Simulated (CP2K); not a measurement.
**PBE0/TZV2P-MOLOPT-PBE0-GTH (core potential) run of C3H4AlF (SMILES C#[C][Al]([CH3])[F])**

Aim: the energy change on altering one bond length of C3H4AlF at PBE0/TZV2P-MOLOPT-PBE0-GTH (core potential), from 2 runs. 

The calculation is run with CP2K 2026.2.

4 further runs of the same task are left out: 2 that didn't finish, 2 set aside as unsound or not needed.

## Step 1: The system as given

C3H4AlF has 9 atoms, charge 0, and is taken as a singlet. SMILES: `C#[C][Al]([CH3])[F]`. Geometry: relaxed at PBE0-D4/def2-TZVP.

Bond lengths: C1–C2 1.210 Å, C2–Al3 1.900 Å, Al3–C4 1.931 Å, Al3–F5 1.650 Å, C1–H6 1.067 Å, C4–H7 1.094 Å, C4–H8 1.094 Å, C4–H9 1.092 Å. Some angles: C1–C2–Al3 177.8°, C2–Al3–C4 124.6°, C2–Al3–F5 116.1°, C4–Al3–F5 119.2°, C2–C1–H6 179.6°, Al3–C4–H7 110.8°, Al3–C4–H8 110.9°, Al3–C4–H9 112.0°, H7–C4–H8 106.6°, H7–C4–H9 108.1°.

## Step 2: The energy at PBE0/TZV2P-MOLOPT-PBE0-GTH (core potential)

The input, job.inp:

```
&GLOBAL
   PROJECT_NAME job
   RUN_TYPE ENERGY
   PRINT_LEVEL MEDIUM
&END

&FORCE_EVAL
   METHOD QS
   &DFT
      BASIS_SET_FILE_NAME BASIS_MOLOPT_UZH
      BASIS_SET_FILE_NAME BASIS_ADMM_UZH
      POTENTIAL_FILE_NAME POTENTIAL_UZH
      &QS
         METHOD GPW
         EPS_DEFAULT 1.0E-10
      &END
      &MGRID
         CUTOFF 400
         REL_CUTOFF 50
         NGRIDS 4
      &END
      &POISSON
         PERIODIC NONE
         POISSON_SOLVER MULTIPOLE
      &END
      &SCF
         SCF_GUESS ATOMIC
         EPS_SCF 1.0E-06
         MAX_SCF 150
         ADDED_MOS 3
         &DIAGONALIZATION
            ALGORITHM STANDARD
         &END
         &MIXING
            METHOD DIRECT_P_MIXING
            ALPHA 0.4
         &END
      &END
      &XC
         &XC_FUNCTIONAL
            &PBE
               SCALE_X 0.75
               SCALE_C 1.0
            &END
         &END
         &HF
            FRACTION 0.25
            &SCREENING
               EPS_SCHWARZ 1.0E-09
            &END
            &MEMORY
               MAX_MEMORY 1050
            &END
         &END
      &END
      &AUXILIARY_DENSITY_MATRIX_METHOD
         ADMM_TYPE ADMMS
         EXCH_CORRECTION_FUNC PBEX
      &END
      &PRINT
         &MOMENTS
            PERIODIC F
            REFERENCE COM
            MAX_MOMENT 1
         &END
         &MO ON
            ENERGIES T
            OCCUPATION_NUMBERS T
            NDIGITS 6
            &EACH
               QS_SCF 0
            &END
            ADD_LAST NUMERIC
         &END
         &HIRSHFELD OFF
         &END
      &END
   &END
   &SUBSYS
      &CELL
         ABC 9.4 13.2 10.2
         PERIODIC NONE
      &END
      &COORD
         UNIT bohr
         C      0.4059132     5.2343524     0.6504437
         C      0.5773113     3.0827102    -0.1039349
         Al     0.7683626    -0.3369382    -1.1841024
         C     -0.8284559    -3.1411028     0.5179739
         F      2.4305657    -0.8698409    -3.7669801
         H      0.2630499     7.1359838     1.3046669
         H     -2.1913264    -4.0759503    -0.7248989
         H      0.5648391    -4.5727593     1.0501208
         H     -1.8228298    -2.5437603     2.2247746
      &END
      &TOPOLOGY
         &CENTER_COORDINATES
         &END
      &END
      &KIND C
         BASIS_SET ORB TZV2P-MOLOPT-PBE0-GTH-q4
         BASIS_SET AUX_FIT admm-tzp-q4
         POTENTIAL GTH-PBE0-q4
      &END
      &KIND Al
         BASIS_SET ORB TZV2P-MOLOPT-PBE0-GTH-q3
         BASIS_SET AUX_FIT admm-tzp-q3
         POTENTIAL GTH-PBE0-q3
      &END
      &KIND F
         BASIS_SET ORB TZV2P-MOLOPT-PBE0-GTH-q7
         BASIS_SET AUX_FIT admm-tzp-q7
         POTENTIAL GTH-PBE0-q7
      &END
      &KIND H
         BASIS_SET ORB TZV2P-MOLOPT-PBE0-GTH-q1
         BASIS_SET AUX_FIT admm-tzp-q1
         POTENTIAL GTH-PBE0-q1
      &END
   &END
&END
```

Started as:

```sh
OMP_NUM_THREADS=1 cp2k.psmp -i job.inp -o job.out
```

Output:

```text
CP2K| version string:                                       CP2K version 2026.2
[...]
 GLOBAL| Method name                                                        CP2K
[...]
 GLOBAL| Run type                                                         ENERGY
[...]
 DFT| Spin restricted Kohn-Sham (RKS) calculation                            RKS
 DFT| Multiplicity                                                             1
[...]
 DFT| Charge                                                                   0
[...]
 FUNCTIONAL| PBE:
 QS| Method:                                                                 GPW
[...]
 QS| Density cutoff [a.u.]:                                                200.0
[...]
 QS| Relative density cutoff [a.u.]:                                        25.0
[...]
                             - Atoms:                                          9
[...]
                             - Spherical basis functions:                    201
[...]
 Number of electrons:                                                         26
[...]
     1 P_Mix/Diag. 0.40E+00    5.7     1.48896702       -42.3263140980 -4.23E+01
[...]
    17 DIIS/Diag.  0.30E-06    3.6     0.00000019       -45.7092405292 -4.28E-12
  *** SCF run converged in    17 steps ***
[...]
  Overlap energy of the core charge distribution:               0.00001564269552
  Self energy of the core charge distribution:               -116.53141403257250
  Core Hamiltonian energy:                                     33.66024538898445
  Hartree energy:                                              49.18229900827138
  Exchange-correlation energy:                                 -9.25747851074682
  Hartree-Fock Exchange energy:                                -2.76290802587995
  Total energy:                                               -45.70924052924792
[...]
                     Mulliken Population Analysis
 #  Atom  Element  Kind  Atomic population                           Net charge
       1     C        1          4.073320                             -0.073320
       2     C        1          4.191211                             -0.191211
       3     Al       2          2.159893                              0.840107
       4     C        1          4.394340                             -0.394340
       5     F        3          7.493692                             -0.493692
       6     H        4          0.901997                              0.098003
       7     H        4          0.929210                              0.070790
       8     H        4          0.929601                              0.070399
       9     H        4          0.926735                              0.073265
 # Total charge                             26.000000                  0.000000
[...]
  Dipole moment [Debye]
    X= -0.1119764E+01 Y=  0.1920677E+00 Z=  0.1690414E+01  Total=      2.0367278
 ENERGY| Total FORCE_EVAL ( QS ) energy [hartree]            -45.709240529247921
[...]
```

Run time: 67 s. Hardware: 1 thread of Arm Neoverse V1, shared host; peak memory 1.2 GiB.

## Step 3: The distorted shape

The input, mol.inp:

```
&FORCE_EVAL
 METHOD QUICKSTEP
 &DFT
  BASIS_SET_FILE_NAME BASIS_MOLOPT_UZH
  BASIS_SET_FILE_NAME BASIS_ADMM_UZH
  POTENTIAL_FILE_NAME POTENTIAL_UZH
  &QS
   METHOD GPW
   EPS_DEFAULT 1.0E-10
  &END QS
  &MGRID
   CUTOFF 400
   REL_CUTOFF 50
   NGRIDS 4
  &END MGRID
  &POISSON
   PERIODIC NONE
   POISSON_SOLVER MULTIPOLE
  &END POISSON
  &SCF
   SCF_GUESS ATOMIC
   EPS_SCF 1.0E-06
   MAX_SCF 40
   &OT
    MINIMIZER DIIS
    PRECONDITIONER FULL_ALL
   &END OT
   &OUTER_SCF
    EPS_SCF 1.0E-06
    MAX_SCF 10
   &END OUTER_SCF
  &END SCF
  &XC
   &XC_FUNCTIONAL
    &PBE
     SCALE_X 0.75
     SCALE_C 1.0
    &END PBE
   &END XC_FUNCTIONAL
   &HF
    FRACTION 0.25
    &SCREENING
     EPS_SCHWARZ 1.0E-09
    &END SCREENING
    &MEMORY
     MAX_MEMORY 1050
    &END MEMORY
   &END HF
  &END XC
  &AUXILIARY_DENSITY_MATRIX_METHOD
   ADMM_TYPE ADMMS
   EXCH_CORRECTION_FUNC PBEX
  &END AUXILIARY_DENSITY_MATRIX_METHOD
  &PRINT
   &MOMENTS
    PERIODIC F
    REFERENCE COM
    MAX_MOMENT 1
   &END MOMENTS
   &MO_CUBES
    NLUMO 3
    NHOMO -1
    WRITE_CUBE F
   &END MO_CUBES
   &HIRSHFELD OFF
   &END HIRSHFELD
  &END PRINT
 &END DFT
 &SUBSYS
  &CELL
   ABC 9.4 13.8 10.2
   PERIODIC NONE
  &END CELL
  &COORD
   UNIT bohr
   C     -0.7086889     6.3796436     0.2247395
   C     -0.5372907     4.2280014    -0.5296392
   Al    -0.3462394     0.8083530    -1.6098067
   C     -1.9430580    -1.9958116     0.0922697
   F      1.3159637     0.2754503    -4.1926843
   H     -0.8515522     8.2812750     0.8789626
   H     -3.3059285    -2.9306591    -1.1506032
   H      0.5648391    -4.5727593     1.0501208
   H     -2.9374319    -1.3984691     1.7990703
  &END COORD
  &TOPOLOGY
   &CENTER_COORDINATES
   &END CENTER_COORDINATES
  &END TOPOLOGY
  &KIND C
   BASIS_SET ORB TZV2P-MOLOPT-PBE0-GTH-q4
   BASIS_SET AUX_FIT admm-tzp-q4
   POTENTIAL GTH-PBE0-q4
  &END KIND
  &KIND Al
   BASIS_SET ORB TZV2P-MOLOPT-PBE0-GTH-q3
   BASIS_SET AUX_FIT admm-tzp-q3
   POTENTIAL GTH-PBE0-q3
  &END KIND
  &KIND F
   BASIS_SET ORB TZV2P-MOLOPT-PBE0-GTH-q7
   BASIS_SET AUX_FIT admm-tzp-q7
   POTENTIAL GTH-PBE0-q7
  &END KIND
  &KIND H
   BASIS_SET ORB TZV2P-MOLOPT-PBE0-GTH-q1
   BASIS_SET AUX_FIT admm-tzp-q1
   POTENTIAL GTH-PBE0-q1
  &END KIND
 &END SUBSYS
&END FORCE_EVAL

&GLOBAL
 PROJECT mol
 RUN_TYPE ENERGY
 PRINT_LEVEL MEDIUM
&END GLOBAL
```

Started as:

```sh
OMP_NUM_THREADS=1 cp2k.psmp -i mol.inp -o mol.out
```

Output, cut to the lines that bear on the results:

```text
CP2K| version string:                                       CP2K version 2026.2
[...]
 GLOBAL| Method name                                                        CP2K
[...]
 GLOBAL| Run type                                                         ENERGY
[...]
 DFT| Spin restricted Kohn-Sham (RKS) calculation                            RKS
 DFT| Multiplicity                                                             1
[...]
 DFT| Charge                                                                   0
[...]
 FUNCTIONAL| PBE:
 QS| Method:                                                                 GPW
[...]
 QS| Density cutoff [a.u.]:                                                200.0
[...]
 QS| Relative density cutoff [a.u.]:                                        25.0
[...]
                             - Atoms:                                          9
[...]
                             - Spherical basis functions:                    201
[...]
 Number of electrons:                                                         26
[...]
     1 OT DIIS     0.15E+00    6.0     0.11548098       -42.4801417486 -4.25E+01
[...]
     2 OT DIIS     0.15E+00    4.1     0.00000083       -45.5809267884 -6.79E-10
  *** SCF run converged in     2 steps ***
[...]
  Overlap energy of the core charge distribution:               0.00001532512558
  Self energy of the core charge distribution:               -116.53141403257250
  Core Hamiltonian energy:                                     33.28539706443567
  Hartree energy:                                              49.50623934174460
  Exchange-correlation energy:                                 -9.12742649440563
  Hartree-Fock Exchange energy:                                -2.71373799273585
  Total energy:                                               -45.58092678840814
[...]
                     Mulliken Population Analysis
 #  Atom  Element  Kind  Atomic population                           Net charge
       1     C        1          4.068496                             -0.068496
       2     C        1          4.192295                             -0.192295
       3     Al       2          2.179924                              0.820076
[...]
  Dipole moment [Debye]
    X= -0.1563860E+01 Y=  0.7287583E+00 Z=  0.1537029E+01  Total=      2.3106722
[...]
 HOMO - LUMO gap [eV] :    5.814345
 ENERGY| Total FORCE_EVAL ( QS ) energy [hartree]            -45.580926788408135
[...]
```

Wall time 2.9 min (1 thread of Arm Neoverse V1, shared host); peak memory 1.3 GiB.

## Step 4: Summary of results

Level: PBE0/TZV2P-MOLOPT-PBE0-GTH (core potential).

| quantity | value |
| --- | --- |
| first shape: total energy | -45.70924 Eh |
| first shape: dipole moment | 2.04 D |
| first shape: HOMO energy | -8.33 eV |
| first shape: LUMO energy | -1.16 eV |
| first shape: HOMO–LUMO gap | 7.17 eV |
| distorted shape: total energy | -45.58093 Eh |
| distorted shape: dipole moment | 2.31 D |
| distorted shape: HOMO energy | -8.24 eV |
| distorted shape: LUMO energy | -2.42 eV |
| distorted shape: HOMO–LUMO gap | 5.81 eV |
| energy change with the C4–H8 bond stretched from 1.094 to 1.969 Å | 3.492 eV |

In words: With the C4–H8 bond stretched from 1.094 to 1.969 Å the energy rises by 3.49 eV (81 kcal/mol).
